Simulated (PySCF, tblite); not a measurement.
# C2HNOSn: diradical character, part 3 of 4

tblite 0.8.0 and PySCF 2.14.0. Atoms count from 0.

## Step 13: Diradical character: CASSCF and SC-NEVPT2/def2-SVP (2,2), geometry of multiplicity 1

The job: settings as JSON, then the geometry in Å.

```
{"job": {"kind": "cas", "basis": "def2-SVP", "active": "magnetic"}, "charge": 0, "high_spin_multiplicity": 3}
Sn     0.265807    -1.586350    -0.290886
C     -1.322985     0.050584     0.114666
O     -2.501992    -0.017173     0.077891
N      1.709724    -0.096243     0.120607
C      2.549242     0.703564     0.347768
H     -0.693551     0.949598     0.359904
```

Level: CASSCF and SC-NEVPT2/def2-SVP spin states, gas phase.

Log:

```text
start orbitals: natural orbitals of the high-spin HF determinant (converged)
active space: 2 electrons in 2 orbitals, 24 closed; orbitals optimised for multiplicities 3 1
macro   0  E = -418.7226069899  dE =  0.000e+00  |g| = 2.942e-01
macro   1  E = -418.7338659038  dE = -1.126e-02  |g| = 1.549e-01
macro   2  E = -418.7367165503  dE = -2.851e-03  |g| = 5.323e-02
macro   3  E = -418.7375260272  dE = -8.095e-04  |g| = 4.944e-02
macro   4  E = -418.7378570664  dE = -3.310e-04  |g| = 2.296e-02
macro   5  E = -418.7381799184  dE = -3.229e-04  |g| = 1.961e-02
macro   6  E = -418.7386540268  dE = -4.741e-04  |g| = 3.164e-02
macro   7  E = -418.7391400892  dE = -4.861e-04  |g| = 3.184e-02
macro   8  E = -418.7392842965  dE = -1.442e-04  |g| = 1.431e-02
macro   9  E = -418.7393256310  dE = -4.133e-05  |g| = 3.432e-03
macro  10  E = -418.7393268589  dE = -1.228e-06  |g| = 1.793e-03
macro  11  E = -418.7393273049  dE = -4.460e-07  |g| = 5.209e-04
macro  12  E = -418.7393273536  dE = -4.866e-08  |g| = 2.545e-04
CASSCF converged, mean energy = -418.7393273536
2S+1 = 3  root 0  E(CAS) = -418.71712826  E(NEVPT2) = -419.37809618  occupations 1.000 1.000
2S+1 = 1  root 0  E(CAS) = -418.76152645  E(NEVPT2) = -419.41452810  occupations 1.965 0.035
2S+1 = 1  root 1  E(CAS) = -418.65899706  E(NEVPT2) = -419.35191894  occupations 1.000 1.000
2S+1 = 1  root 2  E(CAS) = -418.53847970  E(NEVPT2) = -419.24344997  occupations 1.965 0.035
D(spin-spin) = 0.0974 cm-1, E/D = 0.218
```

Run time: 5.6 s. Hardware: 1 thread of Arm Neoverse N1, shared host; peak memory 0.38 GiB.

Key values:

```csv
quantity,value
low less high spin (NEVPT2),-22.9 kcal/mol
diradical index y0,0.03
```

## Step 14: Diradical character: CASSCF and SC-NEVPT2/def2-SVP (4,4), geometry of multiplicity 1

Settings changed since step 13:

```diff
@@ -1,2 +1,2 @@
-{"job": {"kind": "cas", "basis": "def2-SVP", "active": "magnetic"}, "charge": 0, "high_spin_multiplicity": 3}
+{"job": {"kind": "cas", "basis": "def2-SVP", "active": "natural", "max": 4, "thr": 0.006, "orbitals": "low"}, "charge": 0, "high_spin_multiplicity": 3}
 Sn     0.265807    -1.586350    -0.290886
```

Method: CASSCF and SC-NEVPT2/def2-SVP spin states, gas phase.

Log:

```text
start orbitals: natural orbitals of the high-spin HF determinant (converged)
active space: 4 electrons in 4 orbitals, 23 closed; orbitals optimised for multiplicities 1
macro   0  E = -418.7551165226  dE =  0.000e+00  |g| = 3.499e-01
macro   1  E = -418.7796917870  dE = -2.458e-02  |g| = 1.301e-01
macro   2  E = -418.7865293990  dE = -6.838e-03  |g| = 9.786e-02
macro   3  E = -418.7900322652  dE = -3.503e-03  |g| = 7.652e-02
macro   4  E = -418.7918620236  dE = -1.830e-03  |g| = 5.654e-02
macro   5  E = -418.7926177884  dE = -7.558e-04  |g| = 3.076e-02
macro   6  E = -418.7927509838  dE = -1.332e-04  |g| = 1.458e-02
macro   7  E = -418.7927856224  dE = -3.464e-05  |g| = 9.366e-03
macro   8  E = -418.7927987246  dE = -1.310e-05  |g| = 5.404e-03
macro   9  E = -418.7928023932  dE = -3.669e-06  |g| = 2.929e-03
macro  10  E = -418.7928034113  dE = -1.018e-06  |g| = 1.670e-03
macro  11  E = -418.7928037143  dE = -3.030e-07  |g| = 8.510e-04
macro  12  E = -418.7928037857  dE = -7.141e-08  |g| = 5.526e-04
macro  13  E = -418.7928038197  dE = -3.399e-08  |g| = 2.405e-04
CASSCF converged, mean energy = -418.7928038197
2S+1 = 3  root 0  E(CAS) = -418.66023951  E(NEVPT2) = -419.31723168  occupations 1.959 1.003 1.000 0.038
2S+1 = 3  root 1  E(CAS) = -418.47483474  E(NEVPT2) = -419.19428029  occupations 1.818 1.053 1.000 0.128
2S+1 = 1  root 0  E(CAS) = -418.79280382  E(NEVPT2) = -419.41185089  occupations 1.969 1.935 0.058 0.038
2S+1 = 1  root 1  E(CAS) = -418.56705478  E(NEVPT2) = -419.28788459  occupations 1.971 1.001 1.000 0.028
2S+1 = 1  root 2  E(CAS) = -418.38251190  E(NEVPT2) = -419.10987751  occupations 1.701 1.114 1.000 0.185
D(spin-spin) = -0.2017 cm-1, E/D = 0.088
```

Wall time 3 s (1 thread of Arm Neoverse N1, shared host); peak memory 0.38 GiB.

J and the spin gap of this run are not to be taken as properties: the orbitals were optimised for multiplicity 1 alone, so the other state lies too high.

## Step 15: Diradical character: HF/def2-SVP, geometry of multiplicity 1

The job: settings as JSON, then the geometry in Å.

```
{"job": {"kind": "bs", "xc": "HF", "basis": "def2-SVP", "rks": true, "grid": 1}, "charge": 0, "high_spin_multiplicity": 3}
Sn     0.265807    -1.586350    -0.290886
C     -1.322985     0.050584     0.114666
O     -2.501992    -0.017173     0.077891
N      1.709724    -0.096243     0.120607
C      2.549242     0.703564     0.347768
H     -0.693551     0.949598     0.359904
```

Method: HF/def2-SVP high-spin, broken-symmetry and restricted single points, gas phase.

Log:

```text
high-spin state, multiplicity 3
final grid: 64032 points
cycle   1  E = -416.8063652564  dE = -2.110e+01  |g| = 1.649e+00  |ddm| = 4.850e+00
cycle   2  E = -415.9423490059  dE =  8.640e-01  |g| = 1.884e+00  |ddm| = 4.283e+00
cycle   3  E = -418.3934547652  dE = -2.451e+00  |g| = 5.023e-01  |ddm| = 2.694e+00
cycle   4  E = -418.6034991317  dE = -2.100e-01  |g| = 3.538e-01  |ddm| = 1.355e+00
cycle   5  E = -418.6891773386  dE = -8.568e-02  |g| = 1.585e-01  |ddm| = 3.594e-01
cycle   6  E = -418.7141592722  dE = -2.498e-02  |g| = 1.111e-01  |ddm| = 2.216e-01
cycle   7  E = -418.7283557193  dE = -1.420e-02  |g| = 5.426e-02  |ddm| = 1.981e-01
cycle   8  E = -418.7327742365  dE = -4.419e-03  |g| = 2.121e-02  |ddm| = 1.456e-01
cycle   9  E = -418.7336163609  dE = -8.421e-04  |g| = 1.085e-02  |ddm| = 6.575e-02
cycle  10  E = -418.7338902000  dE = -2.738e-04  |g| = 5.662e-03  |ddm| = 4.073e-02
cycle  11  E = -418.7339716184  dE = -8.142e-05  |g| = 4.012e-03  |ddm| = 1.910e-02
cycle  12  E = -418.7340346047  dE = -6.299e-05  |g| = 3.033e-03  |ddm| = 1.440e-02
cycle  13  E = -418.7341035528  dE = -6.895e-05  |g| = 2.201e-03  |ddm| = 2.055e-02
cycle  14  E = -418.7341453204  dE = -4.177e-05  |g| = 1.494e-03  |ddm| = 1.854e-02
cycle  15  E = -418.7341633605  dE = -1.804e-05  |g| = 1.038e-03  |ddm| = 1.226e-02
cycle  16  E = -418.7341715465  dE = -8.186e-06  |g| = 5.926e-04  |ddm| = 9.981e-03
cycle  17  E = -418.7341732418  dE = -1.695e-06  |g| = 4.899e-04  |ddm| = 2.829e-03
cycle  18  E = -418.7341745659  dE = -1.324e-06  |g| = 3.239e-04  |ddm| = 3.227e-03
cycle  19  E = -418.7341752796  dE = -7.137e-07  |g| = 2.502e-04  |ddm| = 2.040e-03
cycle  20  E = -418.7341757636  dE = -4.840e-07  |g| = 1.601e-04  |ddm| = 2.011e-03
cycle  21  E = -418.7341760070  dE = -2.434e-07  |g| = 9.469e-05  |ddm| = 1.664e-03
cycle  22  E = -418.7341760875  dE = -8.051e-08  |g| = 5.749e-05  |ddm| = 9.563e-04
cycle  23  E = -418.7341761189  dE = -3.137e-08  |g| = 3.112e-05  |ddm| = 6.736e-04
cycle  24  E = -418.7341761275  dE = -8.665e-09  |g| = 1.787e-05  |ddm| = 3.476e-04
converged SCF energy = -418.7341761275

broken-symmetry state, M_S = 0, start: spins of the second site flipped
final grid: 31160 points
cycle   1  E = -418.7251434377  dE = -1.329e-02  |g| = 4.581e-02  |ddm| = 1.843e-01
cycle   2  E = -418.7283120987  dE = -3.169e-03  |g| = 2.375e-02  |ddm| = 9.587e-02
cycle   3  E = -418.7296273494  dE = -1.315e-03  |g| = 6.193e-03  |ddm| = 9.976e-02
cycle   4  E = -418.7297217986  dE = -9.445e-05  |g| = 3.929e-03  |ddm| = 1.937e-02
cycle   5  E = -418.7297685348  dE = -4.674e-05  |g| = 2.540e-03  |ddm| = 1.332e-02
cycle   6  E = -418.7297887290  dE = -2.019e-05  |g| = 1.971e-03  |ddm| = 6.889e-03
cycle   7  E = -418.7298163414  dE = -2.761e-05  |g| = 1.584e-03  |ddm| = 1.111e-02
cycle   8  E = -418.7298383226  dE = -2.198e-05  |g| = 1.596e-03  |ddm| = 9.194e-03
cycle   9  E = -418.7298312323  dE =  7.090e-06  |g| = 1.558e-03  |ddm| = 3.011e-03
cycle  10  E = -418.7297977061  dE =  3.353e-05  |g| = 1.297e-03  |ddm| = 1.762e-02
cycle  11  E = -418.7297749022  dE =  2.280e-05  |g| = 9.831e-04  |ddm| = 2.015e-02
cycle  12  E = -418.7297701939  dE =  4.708e-06  |g| = 6.965e-04  |ddm| = 1.109e-02
cycle  13  E = -418.7297700509  dE =  1.430e-07  |g| = 3.926e-04  |ddm| = 9.221e-03
cycle  14  E = -418.7297705815  dE = -5.306e-07  |g| = 2.583e-04  |ddm| = 3.255e-03
cycle  15  E = -418.7297708047  dE = -2.232e-07  |g| = 1.833e-04  |ddm| = 1.260e-03
cycle  16  E = -418.7297709517  dE = -1.470e-07  |g| = 1.366e-04  |ddm| = 8.454e-04
cycle  17  E = -418.7297710350  dE = -8.331e-08  |g| = 9.155e-05  |ddm| = 6.182e-04
cycle  18  E = -418.7297710835  dE = -4.846e-08  |g| = 6.319e-05  |ddm| = 5.098e-04
cycle  19  E = -418.7297711149  dE = -3.139e-08  |g| = 4.761e-05  |ddm| = 4.802e-04
cycle  20  E = -418.7297711301  dE = -1.520e-08  |g| = 4.157e-05  |ddm| = 2.649e-04
cycle  21  E = -418.7297711449  dE = -1.486e-08  |g| = 3.727e-05  |ddm| = 2.631e-04
cycle  22  E = -418.7297711595  dE = -1.460e-08  |g| = 3.393e-05  |ddm| = 2.822e-04
cycle  23  E = -418.7297711644  dE = -4.854e-09  |g| = 3.358e-05  |ddm| = 9.153e-05
converged SCF energy = -418.7297711644

<S^2> high spin = 2.0587, broken symmetry = 1.0804
E(HS) - E(BS) = -966.78 cm-1
J_noodleman = 966.78 cm-1
J_unprojected = 483.39 cm-1
J_yamaguchi = 988.20 cm-1

restricted closed-shell singlet
final grid: 31160 points
cycle   1  E = -418.7520238336  dE = -3.097e-02  |g| = 1.652e-01  |ddm| = 6.648e-01
cycle   2  E = -418.7571147463  dE = -5.091e-03  |g| = 8.440e-02  |ddm| = 2.342e-01
cycle   3  E = -418.7587778121  dE = -1.663e-03  |g| = 2.077e-02  |ddm| = 8.160e-02
cycle   4  E = -418.7589368370  dE = -1.590e-04  |g| = 8.439e-03  |ddm| = 3.079e-02
cycle   5  E = -418.7589980300  dE = -6.119e-05  |g| = 2.097e-03  |ddm| = 2.929e-02
cycle   6  E = -418.7590017446  dE = -3.715e-06  |g| = 1.248e-03  |ddm| = 5.567e-03
cycle   7  E = -418.7590024920  dE = -7.474e-07  |g| = 3.687e-04  |ddm| = 2.072e-03
cycle   8  E = -418.7590026584  dE = -1.664e-07  |g| = 1.026e-04  |ddm| = 1.127e-03
cycle   9  E = -418.7590026724  dE = -1.397e-08  |g| = 3.577e-05  |ddm| = 3.360e-04
cycle  10  E = -418.7590026738  dE = -1.432e-09  |g| = 1.463e-05  |ddm| = 9.377e-05
converged SCF energy = -418.7590026738
```

It took 3.8 s on 1 thread of Arm Neoverse N1, shared host; peak memory 0.38 GiB.

J and the spin gap of this run are not to be taken as properties: a closed-shell solution lies below the broken-symmetry one.

Key values:

```csv
quantity,value
closed shell less high spin,-15.6 kcal/mol
```

## Step 16: Diradical character: BP86/def2-SVP, geometry of multiplicity 1

The job: settings as JSON, then the geometry in Å.

```
{"job": {"kind": "bs", "xc": "BP86", "basis": "def2-SVP", "rks": true, "grid": 1}, "charge": 0, "high_spin_multiplicity": 3}
Sn     0.265807    -1.586350    -0.290886
C     -1.322985     0.050584     0.114666
O     -2.501992    -0.017173     0.077891
N      1.709724    -0.096243     0.120607
C      2.549242     0.703564     0.347768
H     -0.693551     0.949598     0.359904
```

Method: BP86/def2-SVP high-spin, broken-symmetry and restricted single points, gas phase.

Log:

```text
high-spin state, multiplicity 3
final grid: 31160 points
cycle   1  E = -420.9286361869  dE = -2.652e-02  |g| = 2.318e-01  |ddm| = 8.265e-01
cycle   2  E = -420.7643314494  dE =  1.643e-01  |g| = 5.798e-01  |ddm| = 7.985e-01
cycle   3  E = -420.9565848164  dE = -1.923e-01  |g| = 6.409e-02  |ddm| = 5.765e-01
cycle   4  E = -420.9557127315  dE =  8.721e-04  |g| = 6.192e-02  |ddm| = 1.482e-01
cycle   5  E = -420.9582491786  dE = -2.536e-03  |g| = 2.579e-02  |ddm| = 1.309e-01
cycle   6  E = -420.9586601307  dE = -4.110e-04  |g| = 9.520e-03  |ddm| = 3.383e-02
cycle   7  E = -420.9587037836  dE = -4.365e-05  |g| = 2.003e-03  |ddm| = 1.125e-02
cycle   8  E = -420.9587058859  dE = -2.102e-06  |g| = 1.375e-03  |ddm| = 4.505e-03
cycle   9  E = -420.9587073924  dE = -1.506e-06  |g| = 3.462e-04  |ddm| = 2.232e-03
cycle  10  E = -420.9587074707  dE = -7.835e-08  |g| = 8.649e-05  |ddm| = 5.760e-04
cycle  11  E = -420.9587074740  dE = -3.327e-09  |g| = 7.752e-05  |ddm| = 2.241e-04
converged SCF energy = -420.9587074740

broken-symmetry state, M_S = 0, start: spins of the second site flipped
final grid: 31160 points
cycle   1  E = -420.9639361506  dE = -1.218e-02  |g| = 1.274e-01  |ddm| = 1.139e+00
cycle   2  E = -420.3807300770  dE =  5.832e-01  |g| = 8.397e-01  |ddm| = 1.632e+00
cycle   3  E = -420.9749601881  dE = -5.942e-01  |g| = 4.330e-02  |ddm| = 1.618e+00
cycle   4  E = -420.9741902722  dE =  7.699e-04  |g| = 6.209e-02  |ddm| = 1.037e-01
cycle   5  E = -420.9761027139  dE = -1.912e-03  |g| = 6.554e-03  |ddm| = 6.924e-02
cycle   6  E = -420.9761285082  dE = -2.579e-05  |g| = 5.273e-03  |ddm| = 2.429e-02
cycle   7  E = -420.9761452015  dE = -1.669e-05  |g| = 2.863e-03  |ddm| = 8.152e-03
cycle   8  E = -420.9761491470  dE = -3.946e-06  |g| = 1.277e-03  |ddm| = 3.610e-03
cycle   9  E = -420.9761499974  dE = -8.504e-07  |g| = 3.606e-04  |ddm| = 1.964e-03
cycle  10  E = -420.9761502290  dE = -2.316e-07  |g| = 1.651e-04  |ddm| = 2.075e-03
cycle  11  E = -420.9761503999  dE = -1.709e-07  |g| = 1.113e-04  |ddm| = 1.939e-03
cycle  12  E = -420.9761505392  dE = -1.392e-07  |g| = 1.156e-04  |ddm| = 1.605e-03
cycle  13  E = -420.9761504102  dE =  1.290e-07  |g| = 1.139e-04  |ddm| = 1.480e-03
cycle  14  E = -420.9761501918  dE =  2.184e-07  |g| = 1.254e-04  |ddm| = 2.678e-03
cycle  15  E = -420.9761494070  dE =  7.848e-07  |g| = 1.251e-04  |ddm| = 1.345e-02
cycle  16  E = -420.9761492024  dE =  2.046e-07  |g| = 1.040e-04  |ddm| = 7.891e-03
cycle  17  E = -420.9761491771  dE =  2.524e-08  |g| = 7.158e-05  |ddm| = 2.760e-03
cycle  18  E = -420.9761491754  dE =  1.706e-09  |g| = 4.367e-05  |ddm| = 6.193e-04
converged SCF energy = -420.9761491754

<S^2> high spin = 2.0027, broken symmetry = 0.0000
E(HS) - E(BS) = 3828.01 cm-1
J_noodleman = -3828.01 cm-1
J_unprojected = -1914.01 cm-1
J_yamaguchi = -1911.46 cm-1

restricted closed-shell singlet
final grid: 31160 points
cycle   1  E = -420.3252256303  dE =  6.366e-01  |g| = 1.252e+00  |ddm| = 2.313e+00
cycle   2  E = -416.9544127305  dE =  3.371e+00  |g| = 3.372e+00  |ddm| = 4.266e+00
cycle   3  E = -420.6084651845  dE = -3.654e+00  |g| = 1.250e+00  |ddm| = 3.336e+00
cycle   4  E = -418.9128740940  dE =  1.696e+00  |g| = 1.869e+00  |ddm| = 2.407e+00
cycle   5  E = -420.8521049881  dE = -1.939e+00  |g| = 6.592e-01  |ddm| = 2.414e+00
cycle   6  E = -420.9558719657  dE = -1.038e-01  |g| = 2.970e-01  |ddm| = 7.413e-01
cycle   7  E = -420.9606805083  dE = -4.809e-03  |g| = 2.213e-01  |ddm| = 4.689e-01
cycle   8  E = -420.9759745426  dE = -1.529e-02  |g| = 2.569e-02  |ddm| = 2.740e-01
cycle   9  E = -420.9761232408  dE = -1.487e-04  |g| = 8.072e-03  |ddm| = 4.135e-02
cycle  10  E = -420.9761474400  dE = -2.420e-05  |g| = 2.200e-03  |ddm| = 1.385e-02
cycle  11  E = -420.9761490236  dE = -1.584e-06  |g| = 5.845e-04  |ddm| = 3.204e-03
cycle  12  E = -420.9761491645  dE = -1.409e-07  |g| = 1.550e-04  |ddm| = 1.318e-03
cycle  13  E = -420.9761491732  dE = -8.694e-09  |g| = 2.601e-05  |ddm| = 2.543e-04
converged SCF energy = -420.9761491732
```

Wall time 21 s (1 thread of Arm Neoverse N1, shared host); peak memory 0.38 GiB.

The broken-symmetry state collapsed to a closed shell, so its J has no meaning.

From this job:

```csv
quantity,value
closed shell less high spin,-10.9 kcal/mol
```

[end of part 3 of 4]
